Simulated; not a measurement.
# Y2Se3: the cost of one run

Computed with an electronic-structure code (DFT PBE, scalar-relativistic, plane waves, PAW, unless a step's input says otherwise).

**1. The structure to begin with**

The structure is trigonal, space group P-3m1 (No. 164). Conventional cell: a = 4.745 Å, b = 4.745 Å, c = 7.382 Å, α = 90.00°, β = 90.00°, γ = 120.00°. Y (site symmetry 3m) has 7 Se at 2.86 to 3.28 Å as nearest neighbours. Se (site symmetry -3m) has 6 Y at 3.28 Å as nearest neighbours. Se (site symmetry 3m) is surrounded by 4 Y at 2.86 to 2.95 Å.

Structure file:

```cif
data_structure
_symmetry_space_group_name_H-M 'P-3m1'
_symmetry_Int_Tables_number 164
_cell_length_a 4.7448
_cell_length_b 4.7448
_cell_length_c 7.3821
_cell_angle_alpha 90.000
_cell_angle_beta 90.000
_cell_angle_gamma 120.000
_cell_volume 143.93
loop_
_atom_site_label
_atom_site_type_symbol
_atom_site_symmetry_multiplicity
_atom_site_Wyckoff_symbol
_atom_site_fract_x
_atom_site_fract_y
_atom_site_fract_z
_atom_site_occupancy
Y1 Y 2 d 0.33333 0.66667 0.24500 1
Se1 Se 1 a 0.00000 0.00000 0.00000 1
Se2 Se 2 d 0.33333 0.66667 0.64500 1
```

(A quick probe on a coarse mesh, which set the mesh and smearing, is not shown.)

**3. Full relaxation**

File input.yaml:

```yaml
crystal:
  lattice:
    - [4.7447865452, 0.0, 0.0]
    - [-2.3723932726, 4.1091056836, 0.0]
    - [0.0, 0.0, 7.3821171375]
  atoms:
    - { symbol: "Y", position: [0.3333333333, 0.6666666667, 0.245] }
    - { symbol: "Y", position: [0.6666666667, 0.3333333333, 0.755] }
    - { symbol: Se, position: [0.0, 0.0, 0.0] }
    - { symbol: Se, position: [0.3333333333, 0.6666666667, 0.645] }
    - { symbol: Se, position: [0.6666666667, 0.3333333333, 0.355] }
basis:
  ecutwfc: 420
kpoints:
  mp_grid: { grid: [6, 6, 4] }
hamiltonian:
  xc: pbe
scf:
  occupations: { method: gaussian, width: 0.02 }
output:
  forces: true
  stress: true
  eigenvalues: true
relax:
  adjacent_minimum: "off"
  f_tol: 0.01
  max_steps: 80
  cell: { stress_tol: 0.05 }
```

Command:

```sh
$ dft run input.yaml --threads 1 --pin off --max-ram 2560MiB --backend cpu --events-out ev --progress --plain --runs-dir out
```

Q: Estimate wall time and peak memory on 1 thread of Arm Neoverse V2, shared host.

About 75 s, with a peak of 0.44 GiB.
